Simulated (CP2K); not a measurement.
# BSi2H4Cl2F (SMILES F[SiH](Cl)B([SiH3])Cl), step by step, part 2 of 3

CP2K 2026.2.

### Step 7. Energy and gradient at GFN2-xTB (run 6)

gas.inp reads:

```
&GLOBAL
   PROJECT gas
   RUN_TYPE ENERGY_FORCE
   PRINT_LEVEL MEDIUM
&END GLOBAL

&FORCE_EVAL
   METHOD Quickstep
   &DFT
      CHARGE 0
      MULTIPLICITY 1
      &QS
         METHOD XTB
         EPS_DEFAULT 1.0E-10
         &XTB
            GFN_TYPE TBLITE
            &TBLITE
               METHOD GFN2
            &END TBLITE
            CHECK_ATOMIC_CHARGES F
         &END XTB
      &END QS
      # no periodic images
      &POISSON
         PERIODIC NONE
         POISSON_SOLVER ANALYTIC
      &END POISSON
      # self-consistent field
      &SCF
         SCF_GUESS ATOMIC
         EPS_SCF 1.0E-07
         MAX_SCF 150
         ADDED_MOS 4
         &DIAGONALIZATION
            ALGORITHM STANDARD
         &END DIAGONALIZATION
         &MIXING
            METHOD DIRECT_P_MIXING
            ALPHA 0.4
         &END MIXING
      &END SCF
      # extra output
      &PRINT
         &MOMENTS
            PERIODIC F
            REFERENCE COM
            MAX_MOMENT 1
         &END MOMENTS
         &MO ON
            ENERGIES T
            OCCUPATION_NUMBERS T
            NDIGITS 6
            &EACH
               QS_SCF 0
            &END EACH
            ADD_LAST NUMERIC
         &END MO
         &HIRSHFELD OFF
         &END HIRSHFELD
      &END PRINT
   &END DFT
   # structure
   &SUBSYS
      &CELL
         ABC [angstrom] 22.8 21.4 21.3
         PERIODIC NONE
      &END CELL
      &COORD
         F     -3.934173     0.585879     1.844595
         Si    -3.390673     2.179479     1.547795
         Cl    -2.095373     2.715279     3.066695
         B     -2.378473     2.223479    -0.153505
         Si     1.266000    -0.714500    -0.892500
         Cl    -3.016673     3.356579    -1.494305
         H     -4.476773     3.140479     1.515395
         H      1.833400    -0.482800    -2.236900
         H      0.852000    -2.091500    -0.673900
         H      2.303900    -0.386800     0.140100
      &END COORD
      &TOPOLOGY
         &CENTER_COORDINATES
         &END CENTER_COORDINATES
      &END TOPOLOGY
   &END SUBSYS
   # extra output
   &PRINT
      &FORCES ON
      &END FORCES
   &END PRINT
&END FORCE_EVAL
```

Command:

```bash
$ OMP_NUM_THREADS=1 cp2k.psmp -i gas.inp -o gas.out
```

Log:

```text
CP2K| version string:                                       CP2K version 2026.2
 CP2K| Input file name                                                   gas.inp

 GLOBAL| Basis set file name                                           BASIS_SET
 GLOBAL| Potential file name                                           POTENTIAL
 GLOBAL| Coordinate file name                                      __STD_INPUT__
 GLOBAL| Method name                                                        CP2K
 GLOBAL| Project name                                                        gas
 GLOBAL| Run type                                                   ENERGY_FORCE
 GLOBAL| FFT library                                                       FFTW3
 GLOBAL| Diagonalization library                                       ScaLAPACK
 GLOBAL| Global print level                                               MEDIUM
 GLOBAL| Total number of message passing processes                             1
 GLOBAL| Number of threads for this process                                    1
 GLOBAL| CPU model name                                 Intel(R) Xeon(R) 6975P-C

 CELL| Volume [angstrom^3]:                                         10392.696000
 CELL| Vector a [angstrom]:      22.800     0.000     0.000   |a| =    22.800000
 CELL| Vector b [angstrom]:       0.000    21.400     0.000   |b| =    21.400000
 CELL| Vector c [angstrom]:       0.000     0.000    21.300   |c| =    21.300000
 CELL| Angle (b,c), alpha [degree]:                                    90.000000
 CELL| Angle (a,c), beta  [degree]:                                    90.000000
 CELL| Angle (a,b), gamma [degree]:                                    90.000000
 CELL| Numerically orthorhombic:                                             YES
 CELL| Periodicity                                                          NONE

 GENERATE|  Preliminary Number of Bonds generated:                             0
 GENERATE|  Achieved consistency in connectivity generation.

                  #####   #####        #     #   #     #       #
                 #     # #     #      #    ##### #     #   # #####  ####
                 #     # #           #       #   ###   #       #   #    #
                 #     #  #####     #        #   #  #  #   #   #   ######
                 #   # #       #   #         #   #   # #   #   #   #
                 #    #  #     #  #          #   #  #  # # #   #    #   #
                  #### #  #####  #           #   ###   ##  #   #     ###

                                   GFN2-xTB
                                 Version 0.0

 xTB| Parameter file                                             xTB1_parameters
 xTB| Basis expansion STO-NG                                                   6
 xTB| Basis expansion STO-NG for Hydrogen                                      4
 xTB| Repulsive pair potential accuracy                               0.1000E-09
 xTB| Repulsive enhancement factor                                      0.000000
 xTB| Halogen interaction potential                                            T
 xTB| Halogen interaction potential cutoff radius                         20.000
 xTB| Nonbonded interactions                                                   F
 xTB| vdW potential type:                                              DFTD3(BJ)
 xTB| D3 Dispersion: Parameter                                         dftd3.dat
 xTB| Huckel constants ks kp kd                        1.850     2.250     2.000
 xTB| Huckel constants ksp k2sh                                  2.080     2.850
 xTB| Mataga-Nishimoto exponent                                            2.000
 xTB| Repulsion potential exponent                                         1.500
 xTB| Coordination number scaling kcn(s) kcn(p) kc     0.006    -0.003    -0.005
 xTB| Electronegativity scaling                                           -0.007
 xTB| Halogen potential scaling kxr kx2                          1.300     0.440
 xTB| SCC mixer:                                                       AUTO
 xTB| tblite accuracy:                                                 1.000E+00
 xTB| tblite SCC mixer damping:                                            0.400
 xTB| tblite SCC mixer iterations:                                           250
 xTB| tblite SCC mixer memory:                                               250
 xTB| tblite SCC mixer solver:                                         GVD
 xTB| tblite SCC mixer omega0:                                         1.000E-02
 xTB| tblite SCC mixer min weight:                                     1.000E+00
 xTB| tblite SCC mixer max weight:                                     1.000E+05
 xTB| tblite SCC mixer weight factor:                                  1.000E-02

 ATOMIC KIND INFORMATION

  1. Atomic kind: F                                     Number of atoms:       1

     Orbital Basis Set                                                 F _STO-4G

       Number of orbital shell sets:                                           2
       Number of orbital shells:                                               2
       Number of primitive Cartesian functions:                                8
       Number of Cartesian basis functions:                                    4
       Number of spherical basis functions:                                    4
       Norm type:                                                              3

     AE Potential information for                                       Fluorine
       Gaussian exponent of the core charge distribution:               3.858025
       Electronic configuration (s p d ...):                       2   5   0   0

[... 131 lines left out ...]
  Step     Update method      Time    Convergence         Total energy    Change
[... 103 lines left out ...]
   103 TBLite/Diag 0.40E+00    0.0     1.01568549       -20.1099806571  2.31E-01
   104 TBLite/Diag 0.40E+00    0.0     1.03649933       -20.3152524366 -2.05E-01
   105 TBLite/Diag 0.40E+00    0.0     0.88650614       -20.2823612141  3.29E-02
   106 TBLite/Diag 0.40E+00    0.0     0.88927657       -20.3076502814 -2.53E-02
   107 TBLite/Diag 0.40E+00    0.0     0.75114555       -20.4015715992 -9.39E-02
   108 TBLite/Diag 0.40E+00    0.0     0.74823665       -20.3140557046  8.75E-02
   109 TBLite/Diag 0.40E+00    0.0     0.95482887       -20.2094726726  1.05E-01
   110 TBLite/Diag 0.40E+00    0.0     0.95831128       -20.3067559873 -9.73E-02
   111 TBLite/Diag 0.40E+00    0.0     0.49964519       -20.5194477953 -2.13E-01
   112 TBLite/Diag 0.40E+00    0.0     0.45687963       -20.3603380102  1.59E-01
   113 TBLite/Diag 0.40E+00    0.0     0.99384377       -20.1149033409  2.45E-01
   114 TBLite/Diag 0.40E+00    0.0     1.03173774       -20.3180183673 -2.03E-01
   115 TBLite/Diag 0.40E+00    0.0     0.84262602       -20.3228810668 -4.86E-03
   116 TBLite/Diag 0.40E+00    0.0     0.84479518       -20.3125752210  1.03E-02
   117 TBLite/Diag 0.40E+00    0.0     0.84229622       -20.3250459653 -1.25E-02
   118 TBLite/Diag 0.40E+00    0.0     0.84217763       -20.3129293352  1.21E-02
   119 TBLite/Diag 0.40E+00    0.0     0.80345805       -20.3588278347 -4.59E-02
   120 TBLite/Diag 0.40E+00    0.0     0.80260285       -20.3146056374  4.42E-02
   121 TBLite/Diag 0.40E+00    0.0     0.85860872       -20.3089177761  5.69E-03
   122 TBLite/Diag 0.40E+00    0.0     0.85950076       -20.3130040034 -4.09E-03
   123 TBLite/Diag 0.40E+00    0.0     0.74776613       -20.4023420085 -8.93E-02
   124 TBLite/Diag 0.40E+00    0.0     0.74404826       -20.3194577460  8.29E-02
   125 TBLite/Diag 0.40E+00    0.0     0.94232287       -20.2201229283  9.93E-02
   126 TBLite/Diag 0.40E+00    0.0     0.94632341       -20.3127115160 -9.26E-02
   127 TBLite/Diag 0.40E+00    0.0     0.59266572       -20.4905874677 -1.78E-01
   128 TBLite/Diag 0.40E+00    0.0     0.56887290       -20.3435724472  1.47E-01
   129 TBLite/Diag 0.40E+00    0.0     0.99609484       -20.1334550906  2.10E-01
   130 TBLite/Diag 0.40E+00    0.0     1.01645259       -20.3193764718 -1.86E-01
   131 TBLite/Diag 0.40E+00    0.0     0.71769991       -20.4213371788 -1.02E-01
   132 TBLite/Diag 0.40E+00    0.0     0.71236251       -20.3260536487  9.53E-02
   133 TBLite/Diag 0.40E+00    0.0     0.96933741       -20.1841235349  1.42E-01
   134 TBLite/Diag 0.40E+00    0.0     0.97666449       -20.3155493618 -1.31E-01
   135 TBLite/Diag 0.40E+00    0.0     0.58640510       -20.4925522429 -1.77E-01
   136 TBLite/Diag 0.40E+00    0.0     0.55782330       -20.3500005111  1.43E-01
   137 TBLite/Diag 0.40E+00    0.0     0.98520369       -20.1394773752  2.11E-01
   138 TBLite/Diag 0.40E+00    0.0     1.01120793       -20.3202290012 -1.81E-01
   139 TBLite/Diag 0.40E+00    0.0     0.67414958       -20.4483043956 -1.28E-01
   140 TBLite/Diag 0.40E+00    0.0     0.66392035       -20.3328544303  1.15E-01
   141 TBLite/Diag 0.40E+00    0.0     0.97630953       -20.1694700630  1.63E-01
   142 TBLite/Diag 0.40E+00    0.0     0.98777119       -20.3179957896 -1.49E-01
   143 TBLite/Diag 0.40E+00    0.0     0.59879529       -20.4869280729 -1.69E-01
   144 TBLite/Diag 0.40E+00    0.0     0.57112742       -20.3504614631  1.36E-01
   145 TBLite/Diag 0.40E+00    0.0     0.97793827       -20.1480279816  2.02E-01
   146 TBLite/Diag 0.40E+00    0.0     1.00372423       -20.3211569669 -1.73E-01
   147 TBLite/Diag 0.40E+00    0.0     0.64429838       -20.4644753649 -1.43E-01
   148 TBLite/Diag 0.40E+00    0.0     0.62776778       -20.3407318593  1.24E-01
   149 TBLite/Diag 0.40E+00    0.0     0.97334891       -20.1648054801  1.76E-01
   150 TBLite/Diag 0.40E+00    0.0     0.99029729       -20.3203918152 -1.56E-01

  Leaving inner SCF loop after reaching   150 steps.

  Core Hamiltonian energy:                                    -20.64178375574406
  Repulsive potential energy:                                   0.05394584452920
  Electrostatic energy:                                         0.27434221112621
  Self-consistent dispersion energy:                           -0.00692773773381
  Non-self consistent dispersion energy:                        0.00003737480147
  Correction for halogen bonding:                               0.00000000000000
  Electronic entropic energy:                                  -0.00000575221796
  Fermi energy:                                                -0.31611187576133

  Total energy:                                               -20.32039181523895
  Total energy (extrapolated to T->0):                        -20.32038893912997

 *******************************************************************************
 *   ___                                                                       *
 *  /   \                                                                      *
 * [ABORT]                                                                     *
 *  \___/     SCF run NOT converged. To continue the calculation regardless,   *
 *    |             please set the keyword IGNORE_CONVERGENCE_FAILURE.         *
 *  O/|                                                                        *
 * /| |                                                                        *
 * / \                                                            qs_scf.F:702 *
 *******************************************************************************

 ===== Routine Calling Stack =====

            4 scf_env_do_scf
            3 qs_energies
            2 qs_forces
            1 CP2K
```

Run time: 1.3 s. Hardware: 1 thread of Intel Xeon 6975P-C (Granite Rapids), shared host; peak memory 0.18 GiB.

No converged result was reached.

(Part 2 of 3 ends here.)
